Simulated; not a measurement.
# LuTi6: one candidate of a structure search, part 2 of 3

The task: take a trial cell of LuTi6 to zero force and stress.

DFT PBE, scalar-relativistic, plane waves, PAW.

## 3. Coarse relaxation

Contents of input.yaml:

```yaml
crystal:
  lattice:
    - [4.66352539, 0.0, 0.0]
    - [0.0, 4.66352539, 0.0]
    - [0.0, 0.0, 4.66352539]
  atoms:
    - { symbol: Lu, position: [0.0, 0.0, 0.0] }
    - { symbol: Ti, position: [0.19750001, 0.5, 0.5] }
    - { symbol: Ti, position: [0.5, 0.19750001, 0.5] }
    - { symbol: Ti, position: [0.80249999, 0.5, 0.5] }
    - { symbol: Ti, position: [0.5, 0.80249999, 0.5] }
    - { symbol: Ti, position: [0.5, 0.5, 0.19750001] }
    - { symbol: Ti, position: [0.5, 0.5, 0.80249999] }
basis:
  ecutwfc: 420
kpoints:
  mp_grid: { grid: [4, 4, 4] }
hamiltonian:
  xc: pbe
scf:
  occupations: { method: gaussian, width: 0.1 }
  lower_state_search: "off"
output:
  forces: true
  stress: true
  eigenvalues: true
relax:
  adjacent_minimum: "off"
  f_tol: 0.04
  max_steps: 70
  cell: { stress_tol: 0.4 }
```

Command:

```
> dft run input.yaml --threads 1 --pin off --max-ram 2048MiB --backend cpu --events-out ev --progress --plain --runs-dir out
```

The program printed:

```text
Warning: RAYON_NUM_THREADS=1 ignored (pool sized by the plan → 1); use --threads N
Engine: dft, aarch64-unknown-linux-gnu
Pseudopotentials: kind: paw
Pseudopotential: Lu, paw, valence charge 25, recommended cutoff 420 eV (normal), Lu.paw
Pseudopotential: Ti, paw, valence charge 12, recommended cutoff 420 eV (normal), Ti.paw
Functional definition: PBE
  parameter kappa = 0.804
  parameter beta = 0.06672455060314922
  exchange = pbe_x(kappa = kappa, mu = beta*pi^2/3)
  correlation = pbe_c(beta = beta)
Crystal: 7 atoms, lattice volume = 101.425 Å³
Basis set: ecut = 420 eV, 1935 PW (Γ), exchange–correlation on 64×64×64 points (8 copies of the dense FFT grid, shifted against one another)
Bands: 59, of which v1, the nominal top of the filled ones, is band 49 counted from 1 (48 counted from 0)
Symmetry: 48 space group operations
Space group: Pm-3m (ITA 221), of the structure as read, at distance tolerance 4.7e-5 Å
k-points: 10 of 64
Non-local potential: Lu, projectors of the file, l = 0: 3, l = 1: 2, l = 2: 2, l = 3: 3
Non-local potential: Ti, projectors of the file, l = 0: 3, l = 1: 2, l = 2: 3, l = 3: 1
PAW form: soft (Blöchl's): semilocal exchange-correlation on the pseudo side does not see the compensation charge
PAW one-centre angular grid: Lu, 590 points (default); XC on 64 Gauss nodes
PAW one-centre angular grid: Ti, 590 points (default); XC on 64 Gauss nodes
Initial density: superposition of atomic densities (neutral atoms: chi_scale 0, normalization atom), corrected by the library's trained network
Initial wavefunctions: pseudopotential atomic-orbital guess
Functional: x = pbe(κ = 0.804, μ = 0.2195149727645171), c = pbe(β = 0.06672455060314922)
SCF iter   1: F=—  HF=-29700.173793 eV  |F-HF|=—  |Δ(HF+E_count)|=         —  Δρ=3.45e-2  dr2=9.02e-1  ethr=1.77e-3  ⟨swp⟩=7.1  Hψ=2562  notcnv=0
preconditioner: auto → Kerker (q_TF=auto, 2.708 Å⁻¹)  [metal: Δε(μ)=0.092 eV  Ē_g=4.890 eV  σ=0.100 eV  W_gap=0.48  n_scr=32 (ndim 8)  ℏωp=23.6 eV  f_vac=0.000  D(μ)=10.18/eV (n_scr^D=146)]
SCF iter   2: F=—  HF=-29700.041410 eV  |F-HF|=—  |Δ(HF+E_count)|=   1.32e-1  Δρ=2.03e-2  dr2=3.42e-1  ethr=9.30e-4  ⟨swp⟩=2.8  Hψ=970  notcnv=0  defer=22
SCF iter   3: F=—  HF=-29700.060022 eV  |F-HF|=—  |Δ(HF+E_count)|=   1.86e-2  Δρ=8.27e-3  dr2=8.22e-2  ethr=3.52e-4  ⟨swp⟩=2.3  Hψ=1140  notcnv=0  defer=22
SCF iter   4: F=—  HF=-29699.972330 eV  |F-HF|=—  |Δ(HF+E_count)|=   8.77e-2  Δρ=3.40e-3  dr2=1.46e-2  ethr=8.47e-5  ⟨swp⟩=3.0  Hψ=1462  notcnv=0  defer=21
SCF iter   5: F=—  HF=-29699.971343 eV  |F-HF|=—  |Δ(HF+E_count)|=   9.87e-4  Δρ=1.05e-3  dr2=7.65e-4  ethr=1.50e-5  ⟨swp⟩=2.5  Hψ=1156  notcnv=0  defer=21
SCF iter   6: F=—  HF=-29699.971237 eV  |F-HF|=—  |Δ(HF+E_count)|=   1.06e-4  Δρ=2.00e-4  dr2=4.89e-5  ethr=7.89e-7  ⟨swp⟩=2.9  Hψ=1137  notcnv=0  defer=21
SCF iter   7: F=—  HF=-29699.970221 eV  |F-HF|=—  |Δ(HF+E_count)|=   1.02e-3  Δρ=5.85e-5  dr2=3.18e-6  ethr=5.04e-8  ⟨swp⟩=2.6  Hψ=1143  notcnv=0  defer=21
SCF iter   8: F=—  HF=-29699.970216 eV  |F-HF|=—  |Δ(HF+E_count)|=   4.38e-6  Δρ=1.77e-5  dr2=3.12e-7  ethr=3.27e-9  ⟨swp⟩=3.0  Hψ=1336  notcnv=0  defer=21
SCF iter   9: F=-29699.970216 eV  HF=-29699.970216 eV  |F-HF|=3.84e-8  |Δ(HF+E_count)|=   7.42e-7  Δρ=5.73e-6  dr2=4.37e-8  ethr=1.03e-10  ⟨swp⟩=14.4  Hψ=3541  notcnv=0
SCF 1 converged in 9 iterations: F = -29699.970216 eV  dr2 = 4.37e-8
relax step   1: F+E_penalty+E_count = -29699.97021556 eV  Δ(F+E_penalty+E_count) = +0.000e0 eV  max|allowed force component| = 9.387e0 eV/Å  Δτ_max = 0.0000 Å  P = +96.318 GPa  Ω = 101.425 Å³  (9 SCF iters, dr2 threshold 1.00e-7 eV, accepted)
Crystal: 7 atoms, lattice volume = 117.114 Å³
Basis set: ecut = 420 eV, 2301 PW (Γ), exchange–correlation on 64×64×64 points (8 copies of the dense FFT grid, shifted against one another)
Initial density: handed on by an earlier stage of this run
Initial wavefunctions: those handed on with the density
SCF iter   1: F=—  HF=-29710.747087 eV  |F-HF|=—  |Δ(HF+E_count)|=         —  Δρ=5.86e-2  dr2=1.47e1  ethr=3.10e-3  ⟨swp⟩=13.2  Hψ=3225  notcnv=0
preconditioner: auto → Kerker (q_TF=auto, 2.644 Å⁻¹)  [metal: Δε(μ)=0.076 eV  Ē_g=4.892 eV  σ=0.100 eV  W_gap=0.37  n_scr=32 (ndim 8)  ℏωp=22.0 eV  f_vac=0.000  D(μ)=9.31/eV (n_scr^D=92)]
SCF iter   2: F=—  HF=-29709.493566 eV  |F-HF|=—  |Δ(HF+E_count)|=    1.25e0  Δρ=3.31e-2  dr2=5.33e0  ethr=3.10e-3  ⟨swp⟩=4.1  Hψ=1315  notcnv=0  defer=22
SCF iter   3: F=—  HF=-29708.759149 eV  |F-HF|=—  |Δ(HF+E_count)|=   7.34e-1  Δρ=6.35e-3  dr2=1.48e-1  ethr=3.10e-3  ⟨swp⟩=4.3  Hψ=1013  notcnv=0  defer=22
SCF iter   4: F=—  HF=-29708.737555 eV  |F-HF|=—  |Δ(HF+E_count)|=   2.16e-2  Δρ=5.31e-3  dr2=3.71e-2  ethr=1.52e-4  ⟨swp⟩=3.4  Hψ=1498  notcnv=0  defer=24
SCF iter   5: F=—  HF=-29708.726159 eV  |F-HF|=—  |Δ(HF+E_count)|=   1.14e-2  Δρ=1.91e-3  dr2=7.23e-3  ethr=3.83e-5  ⟨swp⟩=3.1  Hψ=1360  notcnv=0  defer=26
SCF iter   6: F=—  HF=-29708.725079 eV  |F-HF|=—  |Δ(HF+E_count)|=   1.08e-3  Δρ=8.76e-4  dr2=1.11e-3  ethr=7.45e-6  ⟨swp⟩=3.1  Hψ=1318  notcnv=0  defer=26
SCF iter   7: F=—  HF=-29708.724946 eV  |F-HF|=—  |Δ(HF+E_count)|=   1.33e-4  Δρ=2.66e-4  dr2=1.15e-4  ethr=1.14e-6  ⟨swp⟩=2.8  Hψ=1185  notcnv=0  defer=26
SCF iter   8: F=—  HF=-29708.724656 eV  |F-HF|=—  |Δ(HF+E_count)|=   2.90e-4  Δρ=8.11e-5  dr2=8.68e-6  ethr=1.18e-7  ⟨swp⟩=3.1  Hψ=1279  notcnv=0  defer=26
SCF iter   9: F=—  HF=-29708.724656 eV  |F-HF|=—  |Δ(HF+E_count)|=   2.78e-7  Δρ=3.01e-5  dr2=9.13e-7  ethr=8.95e-9  ⟨swp⟩=3.0  Hψ=1469  notcnv=0  defer=26
SCF iter  10: F=-29708.724656 eV  HF=-29708.724656 eV  |F-HF|=1.12e-7  |Δ(HF+E_count)|=   1.61e-8  Δρ=1.10e-5  dr2=1.65e-7  ethr=7.22e-10  ⟨swp⟩=17.7  Hψ=4007  notcnv=0
SCF 2 converged in 10 iterations: F = -29708.724656 eV  dr2 = 1.65e-7
relax step   2: F+E_penalty+E_count = -29708.72465626 eV  Δ(F+E_penalty+E_count) = -8.754e0 eV  max|allowed force component| = 5.211e0 eV/Å  Δτ_max = 0.0363 Å  P = +55.043 GPa  Ω = 117.114 Å³  energy of the carried Pulay correction = -1.839e-2 eV  (10 SCF iters, dr2 threshold 7.00e-7 eV, accepted)
Crystal: 7 atoms, lattice volume = 134.307 Å³
Basis set: ecut = 420 eV, 2601 PW (Γ), exchange–correlation on 64×64×64 points (8 copies of the dense FFT grid, shifted against one another)
SCF iter   1: F=—  HF=-29715.245236 eV  |F-HF|=—  |Δ(HF+E_count)|=         —  Δρ=3.94e-2  dr2=8.22e0  ethr=3.10e-3  ⟨swp⟩=11.7  Hψ=3289  notcnv=0
preconditioner: auto → Kerker (q_TF=auto, 2.584 Å⁻¹)  [metal: Δε(μ)=0.098 eV  Ē_g=4.568 eV  σ=0.100 eV  W_gap=0.49  n_scr=32 (ndim 8)  ℏωp=20.5 eV  f_vac=0.000  D(μ)=7.56/eV (n_scr^D=80)]
SCF iter   2: F=—  HF=-29714.479209 eV  |F-HF|=—  |Δ(HF+E_count)|=   7.66e-1  Δρ=2.33e-2  dr2=3.29e0  ethr=3.10e-3  ⟨swp⟩=3.9  Hψ=1136  notcnv=0  defer=18
SCF iter   3: F=—  HF=-29714.067258 eV  |F-HF|=—  |Δ(HF+E_count)|=   4.12e-1  Δρ=5.51e-3  dr2=4.03e-2  ethr=3.10e-3  ⟨swp⟩=4.4  Hψ=1152  notcnv=0  defer=18
SCF iter   4: F=—  HF=-29714.003304 eV  |F-HF|=—  |Δ(HF+E_count)|=   6.40e-2  Δρ=4.64e-3  dr2=2.43e-2  ethr=4.15e-5  ⟨swp⟩=3.4  Hψ=1675  notcnv=0  defer=17
SCF iter   5: F=—  HF=-29713.999186 eV  |F-HF|=—  |Δ(HF+E_count)|=   4.12e-3  Δρ=1.41e-3  dr2=7.45e-3  ethr=2.50e-5  ⟨swp⟩=2.4  Hψ=1289  notcnv=0  defer=22
SCF iter   6: F=—  HF=-29713.998257 eV  |F-HF|=—  |Δ(HF+E_count)|=   9.30e-4  Δρ=5.62e-4  dr2=7.63e-4  ethr=7.68e-6  ⟨swp⟩=2.8  Hψ=1117  notcnv=0  defer=22
SCF iter   7: F=—  HF=-29713.998172 eV  |F-HF|=—  |Δ(HF+E_count)|=   8.44e-5  Δρ=1.81e-4  dr2=6.96e-5  ethr=7.87e-7  ⟨swp⟩=2.7  Hψ=905  notcnv=0  defer=22
SCF iter   8: F=—  HF=-29713.997559 eV  |F-HF|=—  |Δ(HF+E_count)|=   6.13e-4  Δρ=5.73e-5  dr2=4.09e-6  ethr=7.17e-8  ⟨swp⟩=3.1  Hψ=1438  notcnv=0  defer=22
SCF iter   9: F=—  HF=-29713.997558 eV  |F-HF|=—  |Δ(HF+E_count)|=   1.03e-6  Δρ=1.25e-5  dr2=2.79e-7  ethr=7.22e-10  ⟨swp⟩=16.2  Hψ=4095  notcnv=0
SCF iter  10: F=-29713.997558 eV  HF=-29713.997558 eV  |F-HF|=5.38e-8  |Δ(HF+E_count)|=   1.42e-7  Δρ=6.23e-6  dr2=7.47e-8  ethr=2.87e-10  ⟨swp⟩=5.3  Hψ=2265  notcnv=0
SCF 3 converged in 10 iterations: F = -29713.997558 eV  dr2 = 7.47e-8
relax step   3: F+E_penalty+E_count = -29713.99755796 eV  Δ(F+E_penalty+E_count) = -5.273e0 eV  max|allowed force component| = 1.446e0 eV/Å  Δτ_max = 0.0451 Å  P = +28.756 GPa  Ω = 134.307 Å³  energy of the carried Pulay correction = -3.576e-2 eV  (10 SCF iters, dr2 threshold 7.00e-7 eV, accepted)
[... from here on, the SCF cycles and remarks between the steps are left out ...]
relax step   4: F+E_penalty+E_count = -29716.00965706 eV  Δ(F+E_penalty+E_count) = -2.012e0 eV  max|allowed force component| = 2.061e0 eV/Å  Δτ_max = 0.0189 Å  P = +10.574 GPa  Ω = 153.501 Å³  energy of the carried Pulay correction = -5.244e-2 eV  (10 SCF iters, dr2 threshold 7.00e-7 eV, accepted)
relax step   5: F+E_penalty+E_count = -29716.68728028 eV  Δ(F+E_penalty+E_count) = -6.776e-1 eV  max|allowed force component| = 1.084e0 eV/Å  Δτ_max = 0.0224 Å  P = +1.469 GPa  Ω = 165.615 Å³  energy of the carried Pulay correction = -6.177e-2 eV  (9 SCF iters, dr2 threshold 7.00e-7 eV, accepted)
relax step   6: F+E_penalty+E_count = -29716.82550334 eV  Δ(F+E_penalty+E_count) = -1.382e-1 eV  max|allowed force component| = 2.196e-1 eV/Å  Δτ_max = 0.0284 Å  P = -0.772 GPa  Ω = 168.533 Å³  energy of the carried Pulay correction = -6.390e-2 eV  (8 SCF iters, dr2 threshold 7.00e-7 eV, accepted)
relax step   7: F+E_penalty+E_count = -29716.83220967 eV  Δ(F+E_penalty+E_count) = -6.706e-3 eV  max|allowed force component| = 5.677e-2 eV/Å  Δτ_max = 0.0063 Å  P = +0.510 GPa  Ω = 166.801 Å³  energy of the carried Pulay correction = -6.265e-2 eV  (7 SCF iters, dr2 threshold 7.00e-7 eV, accepted)
relax step   8: F+E_penalty+E_count = -29716.83291063 eV  Δ(F+E_penalty+E_count) = -7.010e-4 eV  max|allowed force component| = 5.463e-5 eV/Å  Δτ_max = 0.0010 Å  P = -0.075 GPa  Ω = 167.606 Å³  energy of the carried Pulay correction = -6.323e-2 eV  (6 SCF iters, dr2 threshold 6.49e-7 eV, accepted)
relax step   9: F+E_penalty+E_count = -29717.51360729 eV  Δ(F+E_penalty+E_count) = -6.807e-1 eV  max|allowed force component| = 1.105e-1 eV/Å  Δτ_max = 0.0000 Å  P = +6.363 GPa  Ω = 167.606 Å³  stress off target by 6.36e0 GPa  SCF on the basis re-selected at this cell (its energy is not comparable with the rows above)  (9 SCF iters)
relax step  10: F+E_penalty+E_count = -29717.80450200 eV  Δ(F+E_penalty+E_count) = -2.909e-1 eV  max|allowed force component| = 9.348e-2 eV/Å  Δτ_max = 0.0010 Å  P = +2.496 GPa  Ω = 178.465 Å³  energy of the carried Pulay correction = -3.271e-3 eV  (10 SCF iters, dr2 threshold 7.00e-7 eV, accepted)
relax step  11: F+E_penalty+E_count = -29717.86616037 eV  Δ(F+E_penalty+E_count) = -6.166e-2 eV  max|allowed force component| = 3.996e-2 eV/Å  Δτ_max = 0.0014 Å  P = +0.249 GPa  Ω = 186.211 Å³  energy of the carried Pulay correction = -6.902e-3 eV  (8 SCF iters, dr2 threshold 7.00e-7 eV, accepted)
iter 1 solved again at ethr=3.99e-7 eV; its pass at ethr=3.10e-3 eV (dr2=3.87e-4 eV) is discarded
SCF iter   1: F=—  HF=-29717.869514 eV  |F-HF|=—  |Δ(HF+E_count)|=         —  Δρ=3.62e-4  dr2=8.14e-6  ethr=3.99e-7  ⟨swp⟩=4.2  Hψ=4622  notcnv=0
preconditioner: auto → Kerker (q_TF=auto, 2.447 Å⁻¹)  [metal: Δε(μ)=0.024 eV  Ē_g=3.955 eV  σ=0.100 eV  W_gap=0.14  n_scr=32 (ndim 8)  ℏωp=17.4 eV  f_vac=0.000  D(μ)=18.00/eV (n_scr^D=250)]
SCF iter   2: F=—  HF=-29717.869561 eV  |F-HF|=—  |Δ(HF+E_count)|=   4.68e-5  Δρ=1.86e-4  dr2=3.74e-6  ethr=8.39e-9  ⟨swp⟩=3.0  Hψ=1275  notcnv=0
SCF iter   3: F=—  HF=-29717.869787 eV  |F-HF|=—  |Δ(HF+E_count)|=   2.26e-4  Δρ=1.19e-4  dr2=9.92e-7  ethr=3.86e-9  ⟨swp⟩=2.9  Hψ=1195  notcnv=0
SCF iter   4: F=—  HF=-29717.869940 eV  |F-HF|=—  |Δ(HF+E_count)|=   1.53e-4  Δρ=2.81e-5  dr2=8.45e-8  ethr=1.02e-9  ⟨swp⟩=2.0  Hψ=1062  notcnv=0
SCF iter   5: F=—  HF=-29717.869949 eV  |F-HF|=—  |Δ(HF+E_count)|=   8.37e-6  Δρ=4.97e-6  dr2=1.19e-8  ethr=8.71e-11  ⟨swp⟩=2.8  Hψ=1111  notcnv=0
SCF iter   6: F=-29717.869949 eV  HF=-29717.869949 eV  |F-HF|=9.53e-10  |Δ(HF+E_count)|=   2.32e-7  Δρ=8.35e-7  dr2=2.07e-9  ethr=4.62e-12  ⟨swp⟩=8.4  Hψ=2900  notcnv=0
SCF 12 converged in 6 iterations: F = -29717.869949 eV  dr2 = 2.07e-9
relax step  12: F+E_penalty+E_count = -29717.86994881 eV  Δ(F+E_penalty+E_count) = -3.788e-3 eV  max|allowed force component| = 3.951e-2 eV/Å  Δτ_max = 0.0000 Å  P = +0.213 GPa  Ω = 186.211 Å³  stress off target by 2.13e-1 GPa  SCF on the basis re-selected at this cell (its energy is not comparable with the rows above)  (6 SCF iters)
basis re-selected at this cell: Δ(F+E_penalty+E_count) = -3.788e-3 eV, ΔP = -0.036 GPa vs the last step (what re-selecting the basis moved, of the pressure what is left beyond the Pulay correction that the steps carried, after the strain that the cell walked since its last selection, with what the two solves' SCF thresholds leave and, on support functions, any second-order correction that the steps lacked; it is no measure of the basis error at this ecutwfc). This SCF's stress stands 2.13e-1 GPa from its target on what of the cell is left free (relax.cell.stress_tol is 4.00e-1 GPa) and its largest allowed force component is 3.95e-2 eV/Å (relax.f_tol is 4.00e-2 eV/Å): within both
SCF converged after 6 iterations
Free energy (F): -29717.869949 eV
Harris-Foulkes:  -29717.869949 eV  (|F-HF|=9.53e-10)
Internal energy: -29717.779981 eV  (E = F + TS)
E sigma→0 (E₀):  -29717.824965 eV
Entropy (-TS):   -0.089968 eV (-12.853 meV/atom)
Fermi energy:    8.491433 eV
--- Per-component energies (eV) ---
  E_band       = -1432.771475
  E_kinetic    = 2069.377357
  E_local      = -15393.238733  (includes V_loc(G=0)·N_el)
  E_nonlocal   = 650.290198
  E_hartree    = 6459.115539
  E_xc         = -795.885359
  E_vxc        = -980.597741  (∫ρ·V_xc dr)
  E_paw        = -13675.769565  (= ΣΔE_a)
  E_vpaw       = -696.837709  (= ΣTr[D̂ρ^β])
  E_aug_tail   = 0.000792  (compensation charges beyond the density's cutoff)
  E_ewald      = -9031.670210
  E_smearing   = -0.089968  (= −TS)
  E_closure    = 0.000000  (closes the sum)
  Σ components = -29717.869949   (vs F -29717.869949, Δ=0.00e0)
--- Forces (eV/Å), atoms counted from 1 ---
  atom   1  Lu     0.00000000     0.00000000    -0.00000000
  atom   2  Ti     0.03950623     0.00000000    -0.00000000
  atom   3  Ti    -0.00000000     0.03950623     0.00000000
  atom   4  Ti    -0.03950623    -0.00000000     0.00000000
  atom   5  Ti     0.00000000    -0.03950623    -0.00000000
  atom   6  Ti     0.00000000     0.00000000     0.03950623
  atom   7  Ti    -0.00000000    -0.00000000    -0.03950623
  max |Σ_I F_I| component: 4.16e-17 eV/Å
--- Stress (GPa, compression-positive) ---
        0.212846       0.000000      -0.000000
        0.000000       0.212846      -0.000000
       -0.000000      -0.000000       0.212846
  P = ⅓ Tr σ = 0.2128 GPa (2.128 kbar)
--- Band table (eV; the first three rows and the last of 10) ---
  k-point 0: bands = ["-49.2593", "-48.2828", "-48.1250", "-48.1250", "-47.2473", "-47.2473", "-47.2473", "-26.1552", "-25.5123", "-25.5123", "-24.3932", "-24.3932", "-24.3932", "-24.2674", "-24.2674", "-24.2674", "-23.9882", "-23.9882", "-23.9882", "-23.5309", "-23.5309", "-23.5309", "-22.4096", "-22.4096", "-22.4096", "-19.8043", "-19.8043", "-19.8043", "2.0698", "2.0698", "2.0698", "2.0734", "2.0734", "2.0734", "2.0791", "3.9821", "5.1535", "6.9032", "6.9032", "6.9032", "7.1672", "7.1672", "8.0436", "8.0436", "8.0436", "8.1685", "8.1685", "8.1685", "8.6724", "8.6724", "8.6724", "8.7571", "9.6165", "9.6165", "10.2859", "10.2859", "10.2859", "10.3622", "10.4717"]
  k-point 1: bands = ["-49.2593", "-48.2649", "-48.1459", "-48.1250", "-47.2473", "-47.2473", "-47.2443", "-26.0867", "-25.6139", "-25.5123", "-24.3924", "-24.3924", "-24.3540", "-24.3077", "-24.3077", "-24.2674", "-23.9882", "-23.9008", "-23.9008", "-23.5833", "-23.5833", "-23.5309", "-22.4181", "-22.4051", "-22.4051", "-19.8044", "-19.8042", "-19.8042", "2.0695", "2.0699", "2.0699", "2.0733", "2.0736", "2.0736", "2.0792", "4.3083", "5.3660", "6.6391", "6.8799", "7.0169", "7.0169", "7.4415", "7.7541", "7.7541", "7.9208", "8.1202", "8.1213", "8.2878", "8.2878", "8.6318", "8.6318", "8.8804", "9.3395", "9.3795", "9.7366", "10.1432", "10.1432", "10.4814", "10.6313"]
  k-point 2: bands = ["-49.2592", "-48.2367", "-48.1771", "-48.1250", "-47.2473", "-47.2473", "-47.2414", "-25.9709", "-25.7598", "-25.5123", "-24.3908", "-24.3908", "-24.3385", "-24.3385", "-24.3177", "-24.2675", "-23.9882", "-23.7772", "-23.7772", "-23.6820", "-23.6820", "-23.5309", "-22.4267", "-22.4007", "-22.4007", "-19.8046", "-19.8042", "-19.8042", "2.0692", "2.0700", "2.0700", "2.0732", "2.0737", "2.0737", "2.0792", "4.9911", "5.4100", "6.0067", "6.6008", "7.3252", "7.3252", "7.3392", "7.3392", "7.8264", "7.8998", "8.1407", "8.3347", "8.3696", "8.3696", "8.3995", "8.5657", "8.5657", "8.9729", "8.9968", "9.6867", "10.1361", "10.1361", "10.5045", "10.8419"]
  k-point 9: bands = ["-49.2592", "-48.1771", "-48.1771", "-48.1771", "-47.3717", "-47.1859", "-47.1859", "-25.7502", "-25.7502", "-25.7502", "-24.5282", "-24.5282", "-24.5282", "-24.0984", "-24.0984", "-24.0984", "-23.7771", "-23.7771", "-23.7771", "-23.7104", "-23.7104", "-23.7104", "-22.9706", "-22.1989", "-22.1989", "-19.8045", "-19.8045", "-19.8045", "2.0697", "2.0697", "2.0697", "2.0739", "2.0739", "2.0739", "2.0787", "6.2935", "6.6450", "6.6450", "6.6450", "6.8739", "6.9089", "6.9089", "6.9089", "8.1622", "8.1622", "8.1622", "8.3044", "8.3044", "8.3044", "8.8725", "8.8992", "8.8992", "8.8992", "9.0124", "9.0124", "9.0124", "9.6108", "9.6108", "9.9642"]
--- Relaxed structure (10 steps of the walk, 10 accepted, 2 SCFs on fresh bases) ---
  F+E_penalty+E_count = -29717.86994881 eV   max|allowed force component| = 3.951e-2 eV/Å   (the final SCF, on the basis selected at the relaxed cell)
  cell:  # Å, volume = 186.2105 Å³
    - [5.710420327520763, 1.6871948783642346e-33, -2.7284007545485837e-33]
    - [-3.6713039564881666e-34, 5.710420327520763, 1.2839532962581572e-34]
    - [-3.7555633915551106e-33, 1.2839532962581572e-34, 5.710420327520762]
  atoms:
    - { symbol: Lu, position: [-6.243897094439898e-19, 5.181106099641639e-19, 7.373112526413105e-19] }
    - { symbol: Ti, position: [0.1721493586336359, 0.49999999999999994, 0.5] }
    - { symbol: Ti, position: [0.49999999999999994, 0.1721493586336359, 0.5] }
    - { symbol: Ti, position: [0.8278506413663641, 0.49999999999999994, 0.5] }
    - { symbol: Ti, position: [0.49999999999999994, 0.8278506413663641, 0.5] }
    - { symbol: Ti, position: [0.49999999999999994, 0.49999999999999994, 0.17214935863363592] }
    - { symbol: Ti, position: [0.49999999999999994, 0.49999999999999994, 0.8278506413663642] }
```

Run time: 87 s. Hardware: 1 thread of Arm Neoverse V2, shared host; peak memory 0.46 GiB.

Relaxation path:

| step | energy from step 1 (eV/cell) | largest force component (eV/Å) | pressure (GPa) | volume (Å³) |
| --- | --- | --- | --- | --- |
| 1 | 0.0000 | 9.3866 | 96.32 | 101.42 |
| 2 | -8.7544 | 5.2106 | 55.04 | 117.11 |
| 3 | -14.0273 | 1.4456 | 28.76 | 134.31 |
| 4 | -16.0394 | 2.0608 | 10.57 | 153.50 |
| 5 | -16.7171 | 1.0841 | 1.47 | 165.61 |
| 6 | -16.8553 | 0.2196 | -0.77 | 168.53 |
| 7 | -16.8620 | 0.0568 | 0.51 | 166.80 |
| 8 | -16.8627 | 0.0001 | -0.07 | 167.61 |
| 9 | -17.5434 | 0.1105 | 6.36 | 167.61 |
| 10 | -17.8343 | 0.0935 | 2.50 | 178.47 |
| 11 | -17.8959 | 0.0400 | 0.25 | 186.21 |
| 12 | -17.8997 | 0.0395 | 0.21 | 186.21 |

Step 1 is the start. Steps 9, 12 each repeat the geometry before them on a plane-wave basis chosen anew, so the energy can jump there without any move.

|  | before | after | change |
| --- | --- | --- | --- |
| a (Å) | 4.664 | 5.710 | +22.4 % |
| b (Å) | 4.664 | 5.710 | +22.4 % |
| c (Å) | 4.664 | 5.710 | +22.4 % |
| volume (Å³/atom) | 14.49 | 26.60 | +83.6 % |
| shortest distance (Å) | 1.842 | 1.966 | +6.7 % |
| space group (0.01 Å) | Pm-3m | Pm-3m | same |

Forces and stress were held to the start's 48 operations: a distortion of lower symmetry was not tested.

[end of part 2 of 3]
